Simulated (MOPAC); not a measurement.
# CH4FOY (SMILES [CH3][Y]([OH])[F]): PM6-D3H4

Aim: the adiabatic ionisation energy of CH4FOY at PM6-D3H4, from 2 runs. 

The results are computed with MOPAC 23.2.5.

2 further runs of the same task are left out: 2 set aside as unsound or not needed.

## 1. The system as given

CH4FOY has 8 atoms, charge 0, and is taken as a singlet. SMILES: `[CH3][Y]([OH])[F]`. All atoms were displaced at random from a relaxed shape. The run starts from this shape.

Bond lengths: C1–Y2 2.393 Å, Y2–O3 2.006 Å, Y2–F4 1.969 Å, C1–H5 1.103 Å, C1–H6 1.100 Å, C1–H7 1.107 Å, O3–H8 0.967 Å. Angles: C1–Y2–O3 112.8°, C1–Y2–F4 115.5°, O3–Y2–F4 124.7°, Y2–C1–H5 110.6°, Y2–C1–H6 113.2°, Y2–C1–H7 111.7°, Y2–O3–H8 167.5°, H5–C1–H6 106.9°, H5–C1–H7 106.3°, H6–C1–H7 107.7°.

## 2. A geometry optimisation at PM6-D3H4

calc.mop reads:

```
GNORM=0.02 CYCLES=300 PRECISE DISP BONDS PM6-D3H4 AUX(PRECISION=9) THREADS=1
optimise of CH4FOY
[CH3][Y]([OH])[F]
C     -0.415839    -0.026038    -1.400268
Y      0.859825    -0.109660     0.622503
O     -0.085699     0.743595     2.172024
F      2.120595    -1.614573     0.768976
H     -1.326489    -0.641871    -1.310921
H     -0.742353     0.990745    -1.665402
H      0.151029    -0.433113    -2.259373
H     -0.456197     0.996200     3.028533
```

Command:

```sh
mopac calc.mop
```

calc.out:

```text
MOPAC v23.2.5
PM6-D3H4 CALCULATION RESULTS
[...]
 *  GNORM      - EXIT WHEN GRADIENT NORM DROPS BELOW 0.020
[...]
           Empirical Formula: C H4 O Y F  =     8 atoms
      MOLECULAR POINT GROUP   :   C1
[...]
 CYCLE:     1 TIME:   0.008 TIME LEFT:  2.00D  GRAD.:   132.239 HEAT: -187.8558
[...]
 CYCLE:    82 TIME:   0.004 TIME LEFT:  2.00D  GRAD.:     0.013 HEAT: -207.9460
[...]
     SCF FIELD WAS ACHIEVED
[...]
                              SUM =       -207.94597 KCAL/MOL = FINAL HEAT OF FORMATION
          TOTAL ENERGY            =       -980.79465 EV
          ELECTRONIC ENERGY       =      -2072.71438 EV
          CORE-CORE REPULSION     =       1091.91973 EV
          COSMO AREA              =        154.57 SQUARE ANGSTROMS
          COSMO VOLUME            =        174.47 CUBIC ANGSTROMS
          GRADIENT NORM           =          0.01286          =       0.00455 PER ATOM
          IONIZATION POTENTIAL    =          9.021889 EV
          HOMO LUMO ENERGIES (EV) =         -9.022 -0.529
          NO. OF FILLED LEVELS    =         12
          MOLECULAR WEIGHT        =        139.9463         POINT GROUP:  C1
[...]
                             CARTESIAN COORDINATES
   1    C       -0.191282163     0.026516452    -1.328088105
   2    Y        0.583978113    -0.120440079     0.541310782
   3    O        0.035499414     0.634327890     2.303695658
   4    F        2.180904241    -1.438395862     0.639762150
   5    H       -1.227374554    -0.279144176    -0.924577062
   6    H       -0.312160580     0.715030780    -2.181812354
   7    H        0.425237810    -0.895082429    -1.657220243
   8    H       -0.188875464     0.961434186     3.106216734
           Empirical Formula: C H4 O Y F  =     8 atoms
      MOLECULAR POINT GROUP   :   C1
[...]
              NET ATOMIC CHARGES AND DIPOLE CONTRIBUTIONS
  ATOM NO.   TYPE          CHARGE      No. of ELECS.   s-Pop       p-Pop       d-Pop
    1          C          -0.816564        4.8166     1.09042     3.72615
    2          Y           1.215788        1.7842     0.01791     0.77283     0.99347
    3          O          -0.667159        6.6672     1.60125     5.06591
    4          F          -0.595919        7.5959     1.94383     5.65208
    5          H           0.177739        0.8223     0.82226
    6          H           0.162728        0.8373     0.83727
    7          H           0.197615        0.8024     0.80239
    8          H           0.325772        0.6742     0.67423
 DIPOLE           X         Y         Z       TOTAL
 POINT-CHG.    -3.379     2.252    -0.051     4.062
 HYBRID         0.125    -0.540     0.022     0.555
 SUM           -3.255     1.712    -0.029     3.678
[...]
 * JOB ENDED NORMALLY *
[...]
```

It took 0.3 s on 1 thread of Intel Xeon Platinum 8375C at 2.90GHz (Ice Lake), shared host.

Step by step:

```
step  energy from the first frame kept (eV)  largest force (eV/Å)
   0                                 0.0000                4.5123
   4                                -0.6383                1.5063
   8                                -0.7712                0.3066
  12                                -0.8143                0.1429
  16                                -0.8206                0.1026
  20                                -0.8283                0.0872
  24                                -0.8312                0.0647
  28                                -0.8381                0.0985
  32                                -0.8435                0.0989
  36                                -0.8620                0.1346
  40                                -0.8656                0.0584
  44                                -0.8688                0.0342
  48                                -0.8693                0.0087
  52                                -0.8693                0.0038
  56                                -0.8692                0.1313
  60                                -0.8699                0.0212
  64                                -0.8708                0.0313
  68                                -0.8712                0.0104
  72                                -0.8712                0.0022
  76                                -0.8712                0.0037
  80                                -0.8712                0.0035
  81                                -0.8712                0.0003
```

After the run. Some angles: C1–Y2–O3 133.0°, C1–Y2–F4 112.6°, O3–Y2–F4 114.2°, C1–Y2–H5 29.6°, C1–Y2–H7 29.7°, O3–Y2–H5 111.5°, O3–Y2–H7 159.8°, F4–Y2–H5 125.7°, F4–Y2–H7 83.5°, Y2–C1–H6 143.1°.

## 3. The doublet cation: a geometry optimisation at PM6-D3H4

input.mop reads:

```
PM6-D3H4 GNORM=0.05 UHF DOUBLET CHARGE=1 CYCLES=300 DISP THREADS=1 AUX(PRECISION=6)
optimise of CH4FOY

C     -0.191282 1     0.026516 1    -1.328088 1
Y      0.583978 1    -0.120440 1     0.541311 1
O      0.035499 1     0.634328 1     2.303696 1
F      2.180904 1    -1.438396 1     0.639762 1
H     -1.227375 1    -0.279144 1    -0.924577 1
H     -0.312161 1     0.715031 1    -2.181812 1
H      0.425238 1    -0.895082 1    -1.657220 1
H     -0.188875 1     0.961434 1     3.106217 1
```

Command:

```sh
mopac input.mop
```

input.out, shortened:

```text
MOPAC v23.2.5
PM6-D3H4 CALCULATION RESULTS
[...]
 *  GNORM      - EXIT WHEN GRADIENT NORM DROPS BELOW 0.050
[...]
           Empirical Formula: C H4 O Y F  =     8 atoms
      MOLECULAR POINT GROUP   :   C1
[...]
 CYCLE:     1 TIME:   0.008 TIME LEFT:  2.00D  GRAD.:   131.508 HEAT: -10.40462
[...]
 CYCLE:    57 TIME:   0.000 TIME LEFT:  2.00D  GRAD.:     0.041 HEAT: -30.16614
[...]
     SCF FIELD WAS ACHIEVED
[...]
                              SUM =        -30.16614 KCAL/MOL = FINAL HEAT OF FORMATION
          TOTAL ENERGY            =       -973.03336 EV
          ELECTRONIC ENERGY       =      -2067.18277 EV
          CORE-CORE REPULSION     =       1094.14941 EV
          COSMO AREA              =        155.64 SQUARE ANGSTROMS
          COSMO VOLUME            =        176.52 CUBIC ANGSTROMS
          GRADIENT NORM           =          0.04082          =       0.01443 PER ATOM
          IONIZATION POTENTIAL    =         16.395730 EV
          ALPHA SOMO LUMO (EV)    =        -16.396 -5.085
          BETA  SOMO LUMO (EV)    =        -16.638 -6.318
          NO. OF ALPHA ELECTRONS  =         12
          NO. OF BETA  ELECTRONS  =         11
          MOLECULAR WEIGHT        =        139.9463         POINT GROUP:  Cs
[...]
                             CARTESIAN COORDINATES
[...]
              NET ATOMIC CHARGES AND DIPOLE CONTRIBUTIONS
  ATOM NO.   TYPE          CHARGE      No. of ELECS.   s-Pop       p-Pop       d-Pop
    1          C          -0.362585        4.3626     1.14603     3.21656
    2          Y           1.449842        1.5502     0.01475     0.62106     0.91435
    3          O          -0.607091        6.6071     1.60472     5.00237
    4          F          -0.528242        7.5282     1.93842     5.58982
    5          H           0.224005        0.7760     0.77600
    6          H           0.223913        0.7761     0.77609
    7          H           0.244573        0.7554     0.75543
    8          H           0.355585        0.6444     0.64441
 DIPOLE           X         Y         Z       TOTAL
 POINT-CHG.    -4.739     3.092    -1.804     5.939
 HYBRID         0.397    -0.285     0.055     0.492
 SUM           -4.342     2.807    -1.749     5.458
[...]
                    (S**2)  =    0.753215
[...]
 * JOB ENDED NORMALLY *
[...]
```

It took 0.22 s on 1 thread of Intel Xeon Platinum 8375C at 2.90GHz (Ice Lake), shared host.

The path in brief:

```
step  energy from the first frame kept (eV)  largest force (eV/Å)
   0                                 0.0000                3.6155
   3                                -0.5227                2.5804
   6                                -0.6948                0.4835
   9                                -0.7546                0.4364
  12                                -0.8035                0.1563
  15                                -0.8111                0.1322
  18                                -0.8191                0.1479
  21                                -0.8302                0.1237
  24                                -0.8354                0.0880
  27                                -0.8416                0.0661
  30                                -0.8427                0.0276
  33                                -0.8434                0.0290
  36                                -0.8452                0.0845
  39                                -0.8521                0.0632
  42                                -0.8548                0.0383
  45                                -0.8557                0.0192
  48                                -0.8562                0.0188
  51                                -0.8569                0.0088
  54                                -0.8569                0.0055
  56                                -0.8569                0.0011
```

After the run. Bond lengths: C1–Y2 2.266 Å, Y2–O3 1.952 Å, Y2–F4 2.037 Å, C1–H5 1.132 Å, C1–H6 1.132 Å, C1–H7 1.125 Å, O3–H8 0.923 Å. Angles: C1–Y2–O3 113.0°, C1–Y2–F4 92.7°, O3–Y2–F4 154.2°, Y2–C1–H5 90.1°, Y2–C1–H6 90.1°, Y2–C1–H7 104.3°, Y2–O3–H8 177.5°, H5–C1–H6 119.8°, H5–C1–H7 119.1°, H6–C1–H7 119.0°.

## 4. Outcome

At PM6-D3H4:

| quantity | value |
| --- | --- |
| run 1, PM6-D3H4: total energy at the end | -36.04354 Eh |
| run 1, PM6-D3H4: dipole moment | 3.68 D |
| run 1, PM6-D3H4: HOMO energy | -9.02 eV |
| run 1, PM6-D3H4: LUMO energy | -0.53 eV |
| run 1, PM6-D3H4: HOMO–LUMO gap | 8.49 eV |
| run 1, PM6-D3H4: dispersion energy | -1.57 kJ/mol |
| run 1, PM6-D3H4: heat of formation | -207.9 kcal/mol |
| doublet cation: total energy at the end | -35.75832 Eh |
| doublet cation: HOMO energy (over α and β) | -16.40 eV |
| doublet cation: LUMO energy (over α and β) | -6.32 eV |
| doublet cation: dispersion energy | -1.76 kJ/mol |
| doublet cation: heat of formation | -30.2 kcal/mol |
| doublet cation: ⟨S²⟩ | 0.753 |
| adiabatic ionisation energy (to the doublet cation, no zero-point term) | 7.709 eV |

**Reading.** The adiabatic ionisation energy (to the doublet cation, no zero-point term) is 7.71 eV (178 kcal/mol). The optimisation (run 1, PM6-D3H4) took 81 steps and changed the energy by -0.871 eV. The optimisation (doublet cation) took 56 steps and changed the energy by -0.857 eV.
